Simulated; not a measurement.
Born–Oppenheimer molecular dynamics of a periodic cell of 15 atoms, Na3Yb4S8 (host NaYbS2, host structure R-3m, one Na atom removed), cell charge -1. It starts from an unrelaxed structure (largest force component 0.32 eV/Å).

The calculation used DFT PBEsol, scalar-relativistic, plane waves, PAW. Settings: accuracy low, cutoff 420 eV, k mesh 2x2x2, fermi-dirac smearing 0.05 eV, no spin polarisation.

* ensemble: NVT, Langevin thermostat
* time step: 2 fs
* steps asked: 290
* set temperature: 700 K
* friction: 0.05 /fs
* seed: 893887

First frame:

```xyz
15
Lattice="-3.9882 -2.3026 6.8000 3.9882 -2.3026 6.8000 0.0000 4.6052 6.8000" Properties=species:S:1:pos:R:3
Yb 0.000 0.000 0.000
S 0.000 0.000 5.304
S 0.000 0.000 15.096
Na 0.000 2.303 3.400
Yb 0.000 -2.303 6.800
S 0.000 -2.303 12.104
S 0.000 2.303 8.296
Na 1.994 -1.151 3.400
Yb -1.994 1.151 6.800
S -1.994 1.151 12.104
S 1.994 -1.151 8.296
Na -1.994 -1.151 3.400
Yb 1.994 1.151 6.800
S 1.994 1.151 12.104
S -1.994 -1.151 8.296
```

Problem. What does the run give?

Solution. All steps were run.

```yaml
steps_done: 290
time_covered: 580 fs
mean_temperature_over_the_second_half: 706 K
spread_of_the_potential_energy_over_the_second_half: 10.6 meV per atom
mean_potential_energy_of_the_second_half_above_the_start: 68.3 meV per atom
```

A run of 0.58 ps of so small a system gives no equilibrium averages. Limits of this set-up: coarse k mesh, low accuracy level, charged cell in a uniform background, uncorrected.

Problem. What happens to the structure?

Solution. Mean squared displacements from the first frame to the last, about the centre of mass: Yb 0.04 Å², S 0.06 Å², Na 0.22 Å². Another seed would give other details.

Problem. How do temperature and energy run in time?

Solution. 
| time (fs) | T (K) | potential energy less start (eV) |
| --- | --- | --- |
| 0.0 | 653 | 0.000 |
| 18.0 | 763 | 0.287 |
| 36.0 | 827 | 0.738 |
| 54.0 | 563 | 1.272 |
| 72.0 | 814 | 1.434 |
| 90.0 | 480 | 1.571 |
| 108.0 | 515 | 1.209 |
| 126.0 | 1031 | 1.084 |
| 144.0 | 685 | 1.075 |
| 162.0 | 470 | 1.111 |
| 180.0 | 665 | 1.012 |
| 198.0 | 759 | 0.861 |
| 216.0 | 882 | 1.086 |
| 234.0 | 449 | 1.037 |
| 252.0 | 738 | 0.870 |
| 270.0 | 722 | 1.175 |
| 288.0 | 682 | 1.106 |
| 306.0 | 614 | 0.852 |
| 324.0 | 674 | 1.081 |
| 342.0 | 451 | 0.923 |
| 360.0 | 582 | 0.795 |
| 378.0 | 899 | 0.845 |
| 396.0 | 543 | 1.081 |
| 414.0 | 768 | 0.990 |
| 432.0 | 767 | 0.958 |
| 450.0 | 952 | 0.817 |
| 468.0 | 752 | 0.893 |
| 486.0 | 662 | 1.236 |
| 504.0 | 734 | 1.119 |
| 522.0 | 655 | 1.340 |
| 540.0 | 672 | 1.196 |
| 558.0 | 714 | 1.122 |
| 576.0 | 783 | 1.148 |

Time of the run: 21 min on 2 threads of AMD EPYC 9R45 96-Core Processor (Zen 5), with other jobs on the host, peak memory 1.6 GiB.
